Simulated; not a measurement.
# FeCo3: what a guessed cell relaxes into, part 2 of 3

The task: take a trial cell of FeCo3 to zero force and stress.

DFT PBE, scalar-relativistic, plane waves, PAW.

## Step 3: A loose first relaxation

The input, input.yaml:

```yaml
crystal:
  lattice:
    - [3.49160298, 0.0, 0.0]
    - [-1.74580149, 3.02381688, 0.0]
    - [0.0, 0.0, 4.81867597]
  atoms:
    - { symbol: Fe, position: [0.0, 0.0, 0.0], spin: -4.0 }
    - { symbol: Co, position: [0.33333333, 0.66666667, 0.5], spin: -3.0 }
    - { symbol: Co, position: [0.66666667, 0.33333333, 0.5], spin: -3.0 }
    - { symbol: Co, position: [0.0, 0.0, 0.5], spin: 3.0 }
basis:
  ecutwfc: 420
kpoints:
  mp_grid: { grid: [6, 6, 4] }
hamiltonian:
  xc: pbe
scf:
  occupations: { method: gaussian, width: 0.1 }
  lower_state_search: "off"
output:
  forces: true
  stress: true
  eigenvalues: true
  populations: true
magnetization:
  spin_polarized: true
relax:
  adjacent_minimum: "off"
  f_tol: 0.04
  max_steps: 70
  cell: { stress_tol: 0.4 }
```

Command:

```
$ dft run input.yaml --threads 1 --pin off --max-ram 2560MiB --backend cpu --events-out ev --progress --plain --runs-dir out
```

Log:

```text
Warning: RAYON_NUM_THREADS=1 ignored (pool sized by the plan → 1); use --threads N
Engine: dft, aarch64-unknown-linux-gnu
Pseudopotentials: kind: paw
Pseudopotential: Fe, paw, valence charge 16, recommended cutoff 420 eV (normal), Fe.paw
Pseudopotential: Co, paw, valence charge 17, recommended cutoff 420 eV (normal), Co.paw
Functional definition: PBE
  parameter kappa = 0.804
  parameter beta = 0.06672455060314922
  exchange = pbe_x(kappa = kappa, mu = beta*pi^2/3)
  correlation = pbe_c(beta = beta)
Crystal: 4 atoms, lattice volume = 50.875 Å³
Basis set: ecut = 420 eV, 983 PW (Γ), exchange–correlation on 48×48×72 points (8 copies of the dense FFT grid, shifted against one another)
Bands: 48, of which v1, the nominal top of the filled ones, is band 34 counted from 1 (33 counted from 0)
Symmetry: 24 space group operations
Space group: P6/mmm (ITA 191), of the structure as read, at distance tolerance 3.7e-5 Å
Magnetic group: BNS 191.233 (UNI 1463), of the structure as read, at distance tolerance 3.7e-5 Å
k-points: 21 of 144
Non-local potential: Fe, projectors of the file, l = 0: 3, l = 1: 2, l = 2: 3, l = 3: 1
Non-local potential: Co, projectors of the file, l = 0: 3, l = 1: 2, l = 2: 3, l = 3: 1
PAW form: soft (Blöchl's): semilocal exchange-correlation on the pseudo side does not see the compensation charge
PAW one-centre angular grid: Fe, 590 points (default); XC on 64 Gauss nodes
PAW one-centre angular grid: Co, 590 points (default); XC on 64 Gauss nodes
Initial density: superposition of atomic densities (chi_scale 0.1, normalization cell)
Starting moments: Σ|m| = 13 μB on 4 of 4 sites
Initial wavefunctions: pseudopotential atomic-orbital guess
Functional: x = pbe(κ = 0.804, μ = 0.2195149727645171), c = pbe(β = 0.06672455060314922)
SCF iter   1: F=—  HF=-19854.221705 eV  |F-HF|=—  |Δ(HF+E_count)|=         —  Δρ=2.71e-1 (↑2.47e-1 ↓2.71e-1)  dr2=8.30e1  dr2_m=1.99e1  M=-6.170 μB ∫|m|=7.250 μB  β_m=0.30  ethr=3.10e-3  ⟨swp⟩=5.7  Hψ=7688  notcnv=0  defer=30
preconditioner: auto → Kerker (q_TF=auto, 2.856 Å⁻¹)  [metal: Δε(μ)=0.019 eV  Ē_g=11.558 eV  σ=0.100 eV  W_gap=0.11  n_scr=22 (ndim 8)  ℏωp=30.8 eV  f_vac=0.000  D(μ)=5.90/eV (n_scr^D=96)]
spin=Collinear: Kerker preconditioning applied to the charge; magnetization (m = ρ↑ − ρ↓) channel mixes plain (no charge-response kernel on spin).
SCF iter   2: F=—  HF=-19852.022481 eV  |F-HF|=—  |Δ(HF+E_count)|=    2.20e0  Δρ=3.49e-1 (↑3.49e-1 ↓1.61e-1)  dr2=6.91e1  dr2_m=1.49e1  M=-3.578 μB ∫|m|=6.436 μB  β_m=0.30  ethr=3.10e-3  ⟨swp⟩=3.4  Hψ=4448  notcnv=0  defer=242
Mixer restart at iter 2: flushing history
spin-set hold released at iteration 2 (the charge has settled, or the pull on large starting moments outlasts its swing): the magnetisation degrees of freedom join the quasi-Newton model from the next iteration; the mixer history was flushed
SCF iter   3: F=—  HF=-19860.760606 eV  |F-HF|=—  |Δ(HF+E_count)|=    8.74e0  Δρ=4.61e-1 (↑3.56e-1 ↓4.61e-1)  dr2=3.09e2  dr2_m=2.67e1  M=-2.616 μB ∫|m|=3.269 μB  β_m=0.16  ethr=3.10e-3  ⟨swp⟩=4.0  Hψ=4701  notcnv=0  defer=264  recentre
SCF iter   4: F=—  HF=-19850.341948 eV  |F-HF|=—  |Δ(HF+E_count)|=    1.04e1  Δρ=1.39e-1 (↑1.28e-1 ↓1.39e-1)  dr2=6.84e0  dr2_m=5.80e0  M=-5.013 μB ∫|m|=7.094 μB  β_m=0.26  ethr=3.10e-3  ⟨swp⟩=3.7  Hψ=4658  notcnv=0  defer=266
SCF iter   5: F=—  HF=-19850.324601 eV  |F-HF|=—  |Δ(HF+E_count)|=   1.73e-2  Δρ=1.70e-1 (↑1.70e-1 ↓5.77e-2)  dr2=9.80e0  dr2_m=5.23e0  M=-4.828 μB ∫|m|=6.736 μB  β_m=0.33  ethr=3.10e-3  ⟨swp⟩=2.7  Hψ=3424  notcnv=0  defer=239
SCF iter   6: F=—  HF=-19850.359021 eV  |F-HF|=—  |Δ(HF+E_count)|=   3.44e-2  Δρ=1.36e-1 (↑1.91e-2 ↓1.36e-1)  dr2=8.54e0  dr2_m=2.36e0  M=-5.849 μB ∫|m|=6.641 μB  β_m=0.16  ethr=3.10e-3  ⟨swp⟩=2.9  Hψ=3542  notcnv=0  defer=236
SCF iter   7: F=—  HF=-19849.941427 eV  |F-HF|=—  |Δ(HF+E_count)|=   4.18e-1  Δρ=7.29e-2 (↑7.29e-2 ↓4.19e-2)  dr2=1.14e0  dr2_m=1.30e0  M=-4.821 μB ∫|m|=5.631 μB  β_m=0.29  ethr=3.10e-3  ⟨swp⟩=2.3  Hψ=2694  notcnv=0  defer=237
SCF iter   8: F=—  HF=-19850.288320 eV  |F-HF|=—  |Δ(HF+E_count)|=   3.47e-1  Δρ=1.48e-1 (↑1.48e-1 ↓3.33e-2)  dr2=1.46e1  dr2_m=2.66e0  M=-4.066 μB ∫|m|=4.371 μB  β_m=0.37  ethr=1.70e-3  ⟨swp⟩=2.7  Hψ=2832  notcnv=0  defer=232  recentre
SCF iter   9: F=—  HF=-19850.432703 eV  |F-HF|=—  |Δ(HF+E_count)|=   1.44e-1  Δρ=1.56e-1 (↑1.56e-1 ↓2.68e-2)  dr2=1.83e1  dr2_m=2.42e0  M=-4.212 μB ∫|m|=4.464 μB  β_m=0.46  ethr=1.70e-3  ⟨swp⟩=2.1  Hψ=2588  notcnv=0  defer=231
SCF iter  10: F=—  HF=-19850.025196 eV  |F-HF|=—  |Δ(HF+E_count)|=   4.08e-1  Δρ=4.07e-2 (↑3.98e-2 ↓4.07e-2)  dr2=1.70e-1  dr2_m=6.57e-1  M=-5.020 μB ∫|m|=5.169 μB  β_m=0.73  ethr=1.70e-3  ⟨swp⟩=2.4  Hψ=2552  notcnv=0  defer=231
SCF iter  11: F=—  HF=-19850.183643 eV  |F-HF|=—  |Δ(HF+E_count)|=   1.58e-1  Δρ=6.22e-2 (↑6.22e-2 ↓1.02e-2)  dr2=2.75e0  dr2_m=4.33e-1  M=-4.864 μB ∫|m|=5.091 μB  β_m=0.87  ethr=2.54e-4  ⟨swp⟩=2.2  Hψ=3260  notcnv=0  defer=236  recentre
SCF iter  12: F=—  HF=-19850.227679 eV  |F-HF|=—  |Δ(HF+E_count)|=   4.40e-2  Δρ=3.77e-2 (↑1.55e-2 ↓3.77e-2)  dr2=3.82e-1  dr2_m=2.26e-1  M=-5.450 μB ∫|m|=5.644 μB  β_m=0.93  ethr=2.54e-4  ⟨swp⟩=2.1  Hψ=3306  notcnv=0  defer=239
SCF iter  13: F=—  HF=-19850.392958 eV  |F-HF|=—  |Δ(HF+E_count)|=   1.65e-1  Δρ=5.31e-2 (↑5.31e-2 ↓2.48e-2)  dr2=1.65e0  dr2_m=2.70e-1  M=-6.080 μB ∫|m|=6.325 μB  β_m=0.56  ethr=2.54e-4  ⟨swp⟩=2.7  Hψ=3849  notcnv=0  defer=239  recentre
SCF iter  14: F=—  HF=-19850.236855 eV  |F-HF|=—  |Δ(HF+E_count)|=   1.56e-1  Δρ=3.34e-2 (↑3.34e-2 ↓2.24e-2)  dr2=3.20e-1  dr2_m=3.07e-1  M=-5.903 μB ∫|m|=6.142 μB  β_m=0.94  ethr=2.54e-4  ⟨swp⟩=2.5  Hψ=4048  notcnv=0  defer=236
SCF iter  15: F=—  HF=-19850.497615 eV  |F-HF|=—  |Δ(HF+E_count)|=   2.61e-1  Δρ=1.02e-1 (↑1.02e-1 ↓1.38e-2)  dr2=8.20e0  dr2_m=9.48e-1  M=-6.094 μB ∫|m|=6.381 μB  β_m=0.15  ethr=2.54e-4  ⟨swp⟩=2.1  Hψ=2883  notcnv=0  defer=234  recentre
SCF iter  16: F=—  HF=-19850.263609 eV  |F-HF|=—  |Δ(HF+E_count)|=   2.34e-1  Δρ=2.32e-2 (↑2.32e-2 ↓1.96e-2)  dr2=2.37e-2  dr2_m=2.06e-1  M=-6.278 μB ∫|m|=6.510 μB  β_m=0.98  ethr=2.54e-4  ⟨swp⟩=2.0  Hψ=2928  notcnv=0  defer=222
SCF iter  17: F=—  HF=-19850.442866 eV  |F-HF|=—  |Δ(HF+E_count)|=   1.79e-1  Δρ=6.35e-2 (↑6.35e-2 ↓1.88e-2)  dr2=3.58e0  dr2_m=3.54e-1  M=-7.221 μB ∫|m|=7.437 μB  β_m=0.78  ethr=3.53e-5  ⟨swp⟩=2.2  Hψ=3673  notcnv=0  defer=222  recentre
SCF iter  18: F=—  HF=-19850.177140 eV  |F-HF|=—  |Δ(HF+E_count)|=   2.66e-1  Δρ=4.17e-2 (↑4.17e-2 ↓2.14e-2)  dr2=1.23e0  dr2_m=1.59e-1  M=-4.955 μB ∫|m|=5.125 μB  β_m=0.45  ethr=3.53e-5  ⟨swp⟩=2.5  Hψ=4037  notcnv=0  defer=233
SCF iter  19: F=—  HF=-19850.259168 eV  |F-HF|=—  |Δ(HF+E_count)|=   8.20e-2  Δρ=2.36e-2 (↑1.87e-2 ↓2.36e-2)  dr2=3.17e-1  dr2_m=1.45e-1  M=-6.224 μB ∫|m|=6.440 μB  β_m=0.41  ethr=3.53e-5  ⟨swp⟩=2.1  Hψ=3959  notcnv=0  defer=251
SCF iter  20: F=—  HF=-19850.325029 eV  |F-HF|=—  |Δ(HF+E_count)|=   6.59e-2  Δρ=1.80e-2 (↑1.80e-2 ↓6.53e-3)  dr2=1.72e-1  dr2_m=4.86e-2  M=-7.189 μB ∫|m|=7.429 μB  β_m=0.53  ethr=3.53e-5  ⟨swp⟩=2.1  Hψ=3504  notcnv=0  defer=244
SCF iter  21: F=—  HF=-19850.318023 eV  |F-HF|=—  |Δ(HF+E_count)|=   7.01e-3  Δρ=7.86e-3 (↑7.86e-3 ↓6.76e-3)  dr2=4.18e-2  dr2_m=1.77e-2  M=-7.196 μB ∫|m|=7.453 μB  β_m=0.76  ethr=3.53e-5  ⟨swp⟩=2.0  Hψ=2823  notcnv=0  defer=232
SCF iter  22: F=—  HF=-19850.327144 eV  |F-HF|=—  |Δ(HF+E_count)|=   9.12e-3  Δρ=3.12e-3 (↑3.12e-3 ↓2.76e-3)  dr2=1.98e-3  dr2_m=2.85e-3  M=-7.186 μB ∫|m|=7.431 μB  β_m=0.71  ethr=3.53e-5  ⟨swp⟩=2.0  Hψ=2351  notcnv=0  defer=232
SCF iter  23: F=—  HF=-19850.328061 eV  |F-HF|=—  |Δ(HF+E_count)|=   9.17e-4  Δρ=4.69e-3 (↑4.69e-3 ↓1.49e-3)  dr2=1.50e-2  dr2_m=2.63e-3  M=-7.216 μB ∫|m|=7.462 μB  β_m=0.71  ethr=2.95e-6  ⟨swp⟩=2.0  Hψ=3260  notcnv=0  defer=232
SCF iter  24: F=—  HF=-19850.326996 eV  |F-HF|=—  |Δ(HF+E_count)|=   1.07e-3  Δρ=3.16e-3 (↑3.03e-3 ↓3.16e-3)  dr2=4.95e-3  dr2_m=3.04e-3  M=-7.221 μB ∫|m|=7.458 μB  β_m=0.61  ethr=2.95e-6  ⟨swp⟩=2.0  Hψ=2736  notcnv=0  defer=232
SCF iter  25: F=—  HF=-19850.327473 eV  |F-HF|=—  |Δ(HF+E_count)|=   4.77e-4  Δρ=1.52e-3 (↑1.20e-3 ↓1.52e-3)  dr2=4.96e-4  dr2_m=7.01e-4  M=-7.261 μB ∫|m|=7.498 μB  β_m=0.75  ethr=2.95e-6  ⟨swp⟩=1.8  Hψ=2079  notcnv=0  defer=232
SCF iter  26: F=—  HF=-19850.327765 eV  |F-HF|=—  |Δ(HF+E_count)|=   2.92e-4  Δρ=1.11e-3 (↑1.11e-3 ↓1.36e-4)  dr2=8.73e-4  dr2_m=1.22e-4  M=-7.286 μB ∫|m|=7.525 μB  β_m=0.69  ethr=7.41e-7  ⟨swp⟩=2.0  Hψ=2428  notcnv=0  defer=232
SCF iter  27: F=—  HF=-19850.327740 eV  |F-HF|=—  |Δ(HF+E_count)|=   2.48e-5  Δρ=3.67e-4 (↑3.67e-4 ↓1.90e-4)  dr2=4.74e-5  dr2_m=2.20e-5  M=-7.284 μB ∫|m|=7.523 μB  β_m=0.84  ethr=7.41e-7  ⟨swp⟩=1.0  Hψ=1798  notcnv=0  defer=232
SCF iter  28: F=—  HF=-19850.327626 eV  |F-HF|=—  |Δ(HF+E_count)|=   1.14e-4  Δρ=3.79e-4 (↑3.79e-4 ↓1.67e-4)  dr2=1.04e-4  dr2_m=5.84e-6  M=-7.280 μB ∫|m|=7.519 μB  β_m=0.84  ethr=7.08e-8  ⟨swp⟩=1.5  Hψ=2038  notcnv=0  defer=232
SCF iter  29: F=—  HF=-19850.327620 eV  |F-HF|=—  |Δ(HF+E_count)|=   5.85e-6  Δρ=9.17e-5 (↑9.17e-5 ↓4.75e-5)  dr2=8.93e-6  dr2_m=6.08e-7  M=-7.281 μB ∫|m|=7.520 μB  β_m=0.86  ethr=7.08e-8  ⟨swp⟩=1.8  Hψ=2011  notcnv=0  defer=232
SCF iter  30: F=—  HF=-19850.327620 eV  |F-HF|=—  |Δ(HF+E_count)|=   2.18e-8  Δρ=4.46e-5 (↑4.46e-5 ↓1.16e-5)  dr2=1.41e-6  dr2_m=1.77e-7  M=-7.281 μB ∫|m|=7.520 μB  β_m=0.93  ethr=1.33e-8  ⟨swp⟩=1.0  Hψ=1782  notcnv=0  defer=232
SCF iter  31: F=—  HF=-19850.327620 eV  |F-HF|=—  |Δ(HF+E_count)|=   8.34e-8  Δρ=3.15e-5 (↑3.15e-5 ↓7.72e-6)  dr2=7.03e-7  dr2_m=7.37e-8  M=-7.281 μB ∫|m|=7.520 μB  β_m=0.82  ethr=2.11e-9  ⟨swp⟩=1.0  Hψ=1782  notcnv=0  defer=232
SCF iter  32: F=—  HF=-19850.327620 eV  |F-HF|=—  |Δ(HF+E_count)|=   4.98e-9  Δρ=2.05e-5 (↑2.05e-5 ↓5.31e-6)  dr2=3.11e-7  dr2_m=3.37e-8  M=-7.281 μB ∫|m|=7.520 μB  β_m=0.79  ethr=1.05e-9  ⟨swp⟩=1.1  Hψ=1789  notcnv=0  defer=232
iter 33 did not close the SCF: its close was put off until two iterations running show no level that it waits for move by more than its bar (scf_convergence_deferred on its scf_iter line)
SCF iter  33: F=-19850.327620 eV  HF=-19850.327620 eV  |F-HF|=5.30e-8  |Δ(HF+E_count)|=   1.19e-8  Δρ=8.74e-6 (↑8.74e-6 ↓2.75e-6)  dr2=5.95e-8  dr2_m=6.07e-9  M=-7.281 μB ∫|m|=7.520 μB  β_m=0.89  ethr=1.49e-10  ⟨swp⟩=10.0  Hψ=9445  notcnv=0
iter 34 did not close the SCF: its close was put off until two iterations running show no level that it waits for move by more than its bar (scf_convergence_deferred on its scf_iter line)
SCF iter  34: F=-19850.327620 eV  HF=-19850.327620 eV  |F-HF|=4.84e-9  |Δ(HF+E_count)|=   1.57e-9  Δρ=2.57e-6 (↑2.57e-6 ↓6.18e-7)  dr2=5.26e-9  dr2_m=5.71e-10  M=-7.281 μB ∫|m|=7.520 μB  β_m=0.95  ethr=8.87e-11  ⟨swp⟩=2.1  Hψ=4769  notcnv=0
SCF iter  35: F=-19850.327620 eV  HF=-19850.327620 eV  |F-HF|=1.14e-9  |Δ(HF+E_count)|=  8.00e-11  Δρ=1.13e-6 (↑1.13e-6 ↓5.82e-7)  dr2=1.22e-9  dr2_m=4.59e-11  M=-7.281 μB ∫|m|=7.520 μB  ethr=7.85e-12  ⟨swp⟩=1.5  Hψ=4076  notcnv=0
SCF 1 converged in 35 iterations: F = -19850.327620 eV  dr2 = 1.22e-9
relax step   1: F+E_penalty+E_count = -19850.32761991 eV  Δ(F+E_penalty+E_count) = +0.000e0 eV  max|allowed force component| = 3.123e-17 eV/Å  Δτ_max = 0.0000 Å  P = +71.990 GPa  Ω = 50.875 Å³  (35 SCF iters, dr2 threshold 1.00e-7 eV, accepted)
[... from here on, the SCF cycles and remarks between the steps are left out ...]
relax step   2: F+E_penalty+E_count = -19853.12472110 eV  Δ(F+E_penalty+E_count) = -2.797e0 eV  max|allowed force component| = 7.315e-17 eV/Å  Δτ_max = 0.0000 Å  P = +35.956 GPa  Ω = 55.382 Å³  energy of the carried Pulay correction = -6.583e-3 eV  (15 SCF iters, dr2 threshold 4.00e-7 eV, accepted)
relax step   3: F+E_penalty+E_count = -19854.58233642 eV  Δ(F+E_penalty+E_count) = -1.458e0 eV  max|allowed force component| = 1.084e-17 eV/Å  Δτ_max = 0.0000 Å  P = +12.203 GPa  Ω = 58.634 Å³  energy of the carried Pulay correction = -1.150e-2 eV  (16 SCF iters, dr2 threshold 4.00e-7 eV, accepted)
relax step   4: F+E_penalty+E_count = -19854.91879193 eV  Δ(F+E_penalty+E_count) = -3.365e-1 eV  max|allowed force component| = 2.689e-17 eV/Å  Δτ_max = 0.0000 Å  P = +3.813 GPa  Ω = 58.859 Å³  energy of the carried Pulay correction = -1.267e-2 eV  (15 SCF iters, dr2 threshold 4.00e-7 eV, accepted)
relax step   5: F+E_penalty+E_count = -19854.93133075 eV  Δ(F+E_penalty+E_count) = -1.254e-2 eV  max|allowed force component| = 1.012e-17 eV/Å  Δτ_max = 0.0000 Å  P = +0.198 GPa  Ω = 60.066 Å³  energy of the carried Pulay correction = -1.408e-2 eV  (12 SCF iters, dr2 threshold 4.00e-7 eV, accepted)
relax step   6: F+E_penalty+E_count = -19854.93149876 eV  Δ(F+E_penalty+E_count) = -1.680e-4 eV  max|allowed force component| = 2.891e-18 eV/Å  Δτ_max = 0.0000 Å  P = -0.003 GPa  Ω = 60.075 Å³  energy of the carried Pulay correction = -1.411e-2 eV  (9 SCF iters, dr2 threshold 4.00e-7 eV, accepted)
relax step   7: F+E_penalty+E_count = -19855.14223620 eV  Δ(F+E_penalty+E_count) = -2.107e-1 eV  max|allowed force component| = 2.313e-18 eV/Å  Δτ_max = 0.0000 Å  P = +6.114 GPa  Ω = 60.075 Å³  stress off target by 8.59e0 GPa  SCF on the basis re-selected at this cell (its energy is not comparable with the rows above)  (14 SCF iters)
relax step   8: F+E_penalty+E_count = -19855.19931394 eV  Δ(F+E_penalty+E_count) = -5.708e-2 eV  max|allowed force component| = 5.869e-17 eV/Å  Δτ_max = 0.0000 Å  P = +2.401 GPa  Ω = 61.753 Å³  energy of the carried Pulay correction = -1.580e-3 eV  (16 SCF iters, dr2 threshold 4.00e-7 eV, accepted)
relax step   9: F+E_penalty+E_count = -19855.20841953 eV  Δ(F+E_penalty+E_count) = -9.106e-3 eV  max|allowed force component| = 4.742e-17 eV/Å  Δτ_max = 0.0000 Å  P = -0.386 GPa  Ω = 63.214 Å³  energy of the carried Pulay correction = -3.554e-3 eV  (14 SCF iters, dr2 threshold 4.00e-7 eV, accepted)
relax step  10: F+E_penalty+E_count = -19855.20907173 eV  Δ(F+E_penalty+E_count) = -6.522e-4 eV  max|allowed force component| = 1.330e-17 eV/Å  Δτ_max = 0.0000 Å  P = -0.018 GPa  Ω = 63.010 Å³  energy of the carried Pulay correction = -3.237e-3 eV  (11 SCF iters, dr2 threshold 4.00e-7 eV, accepted)
relax step  11: F+E_penalty+E_count = -19855.21182104 eV  Δ(F+E_penalty+E_count) = -2.749e-3 eV  max|allowed force component| = 1.301e-17 eV/Å  Δτ_max = 0.0000 Å  P = -0.070 GPa  Ω = 63.010 Å³  stress off target by 7.57e-2 GPa  SCF on the basis re-selected at this cell (its energy is not comparable with the rows above)  (13 SCF iters)
basis re-selected at this cell: Δ(F+E_penalty+E_count) = -2.749e-3 eV, ΔP = -0.052 GPa vs the last step (what re-selecting the basis moved, of the pressure what is left beyond the Pulay correction that the steps carried, after the strain that the cell walked since its last selection, with what the two solves' SCF thresholds leave and, on support functions, any second-order correction that the steps lacked; it is no measure of the basis error at this ecutwfc). The dense FFT grid was sized anew with the basis: this SCF ran on 30×30×30 points, the steps before it on 27×27×30, so part of this shift can come from that change (see relax.cell in the input reference). This SCF's stress stands 7.57e-2 GPa from its target on what of the cell is left free (relax.cell.stress_tol is 4.00e-1 GPa) and its largest allowed force component is 1.30e-17 eV/Å (relax.f_tol is 4.00e-2 eV/Å): within both
SCF converged after 13 iterations
Magnetization: -8.1980 μB (29.4010 up, 37.5990 down)
Absolute magnetization: 8.8227 μB (∫|ρ↑−ρ↓|, with the PAW one-centre terms)
Spin contamination: 0.1739 ħ² per cell (⟨S²⟩ above its minimum at these occupations)
Per-site moments (μB) at R_I (Å): [(-3.1246649478097943, 0.9138829110879447), (-1.7769578753127873, 0.965061290847169), (-1.7769578753127873, 0.965061290847169), (-1.5714896522589166, 0.9138829110879447)]
Free energy (F): -19855.211821 eV
Harris-Foulkes:  -19855.211821 eV  (|F-HF|=1.49e-10)
Internal energy: -19855.185603 eV  (E = F + TS)
E sigma→0 (E₀):  -19855.198712 eV
Entropy (-TS):   -0.026218 eV (-6.554 meV/atom)
Fermi energy:    11.996878 eV
--- Per-component energies (eV) ---
  E_band       = -1398.968202
  E_kinetic    = 1704.016788
  E_local      = -14447.737139  (includes V_loc(G=0)·N_el)
  E_nonlocal   = 1593.689488
  E_hartree    = 6145.376912
  E_xc         = -588.759006
  E_vxc        = -758.935962  (∫ρ·V_xc dr)
  E_paw        = -5921.056244  (= ΣΔE_a)
  E_vpaw       = -1780.756704  (= ΣTr[D̂ρ^β])
  E_aug_tail   = 0.001077  (compensation charges beyond the density's cutoff)
  E_ewald      = -8340.717480
  E_smearing   = -0.026218  (= −TS)
  E_closure    = -0.000000  (closes the sum)
  Σ components = -19855.211821   (vs F -19855.211821, Δ=0.00e0)
--- Forces (eV/Å), atoms counted from 1 ---
  atom   1  Fe    -0.00000000    -0.00000000     0.00000000
  atom   2  Co     0.00000000    -0.00000000     0.00000000
  atom   3  Co    -0.00000000     0.00000000    -0.00000000
  atom   4  Co    -0.00000000    -0.00000000     0.00000000
  max |Σ_I F_I| component: 8.10e-18 eV/Å
--- Stress (GPa, compression-positive) ---
       -0.066647       0.000000      -0.000000
        0.000000      -0.066647       0.000000
       -0.000000      -0.000000      -0.075705
  P = ⅓ Tr σ = -0.0697 GPa (-0.697 kbar)
--- Band table (eV; the first three rows and the last of 42) ---
  k-point 0 ↑: bands = ["-82.1022", "-81.9798", "-81.9361", "-73.5810", "-45.5099", "-45.5099", "-45.4742", "-45.4742", "-45.4419", "-45.1529", "-45.1514", "-45.1514", "-45.1069", "-39.7349", "-39.7349", "-39.6384", "4.6159", "8.6616", "9.8852", "9.8852", "9.9867", "10.1281", "10.1281", "10.1876", "10.1876", "11.0375", "11.0375", "11.0413", "11.0413", "12.0052", "12.2988", "12.3103", "12.3103", "12.8199", "12.8199", "13.3727", "13.4780", "13.4780", "17.8580", "18.4880", "18.4880", "19.9806", "19.9806", "21.0180", "21.7881", "24.2666", "25.8086", "25.8086"]
[... 3 lines left out ...]
--- Relaxed structure (9 steps of the walk, 9 accepted, 2 SCFs on fresh bases) ---
  F+E_penalty+E_count = -19855.21182104 eV   max|allowed force component| = 1.301e-17 eV/Å   (the final SCF, on the basis selected at the relaxed cell)
  cell:  # Å, volume = 63.0101 Å³
    - [4.052206516764369, 1.0011730179079843e-33, -5.1746796584518054e-18]
    - [-2.0261032583821845, 3.5093137848987968, 2.587339829225903e-18]
    - [-7.14144897572013e-18, 5.843983381783397e-34, 4.4309474476991255]
  atoms:
    - { symbol: Fe, position: [-1.242695460972704e-34, -8.583494402458838e-36, -4.163336646608696e-37] }
    - { symbol: Co, position: [0.3333333333333333, 0.6666666666666666, 0.5] }
    - { symbol: Co, position: [0.6666666666666666, 0.3333333333333333, 0.5] }
    - { symbol: Co, position: [-7.703719777548943e-34, -2.177387879580255e-34, 0.5] }
--- Löwdin populations: 4 sites ---
  site symbol       q [e]    m [muB]
     0     Fe     15.5788    -3.3378
     1     Co     16.8226    -1.7792
     2     Co     16.8226    -1.7792
     3     Co     16.9747    -1.5714
  spilling = 0.011958 (of n_electrons = 67.000000)
```

Wall time 1.9 min (1 thread of Arm Neoverse V2, shared host); peak memory 0.42 GiB.

The steps of the relaxation:

| step | E - E(step 1) (eV/cell) | largest force component (eV/Å) | pressure (GPa) | volume (Å³) |
| --- | --- | --- | --- | --- |
| 1 | 0.0000 | 0.0000 | 71.99 | 50.88 |
| 2 | -2.7971 | 0.0000 | 35.96 | 55.38 |
| 3 | -4.2547 | 0.0000 | 12.20 | 58.63 |
| 4 | -4.5912 | 0.0000 | 3.81 | 58.86 |
| 5 | -4.6037 | 0.0000 | 0.20 | 60.07 |
| 6 | -4.6039 | 0.0000 | 0.00 | 60.08 |
| 7 | -4.8146 | 0.0000 | 6.11 | 60.08 |
| 8 | -4.8717 | 0.0000 | 2.40 | 61.75 |
| 9 | -4.8808 | 0.0000 | -0.39 | 63.21 |
| 10 | -4.8815 | 0.0000 | -0.02 | 63.01 |
| 11 | -4.8842 | 0.0000 | -0.07 | 63.01 |

Step 1 is the start. Steps 7, 11 each repeat the geometry before them on a plane-wave basis chosen anew, so the energy can jump there without any move.

|  | before | after | change |
| --- | --- | --- | --- |
| a (Å) | 3.492 | 4.052 | +16.1 % |
| b (Å) | 3.492 | 4.052 | +16.1 % |
| c (Å) | 4.819 | 4.431 | -8.0 % |
| volume (Å³/atom) | 12.72 | 15.75 | +23.9 % |
| shortest distance (Å) | 2.016 | 2.215 | +9.9 % |
| space group (0.01 Å) | P6/mmm | P6/mmm | same |

The run keeps the 24 symmetry operations of the start, so it could not have lowered the symmetry.

Per atom:

```tsv
atom	moment in the atom's sphere (μB)	Löwdin electrons
Fe1	-3.12	15.58
Co2	-1.78	16.82
Co3	-1.78	16.82
Co4	-1.57	16.97
```

The Löwdin counts miss 0.80 of the 67 electrons, which the atomic orbitals do not span, so they are no charges.

(Part 2 of 3 ends here.)
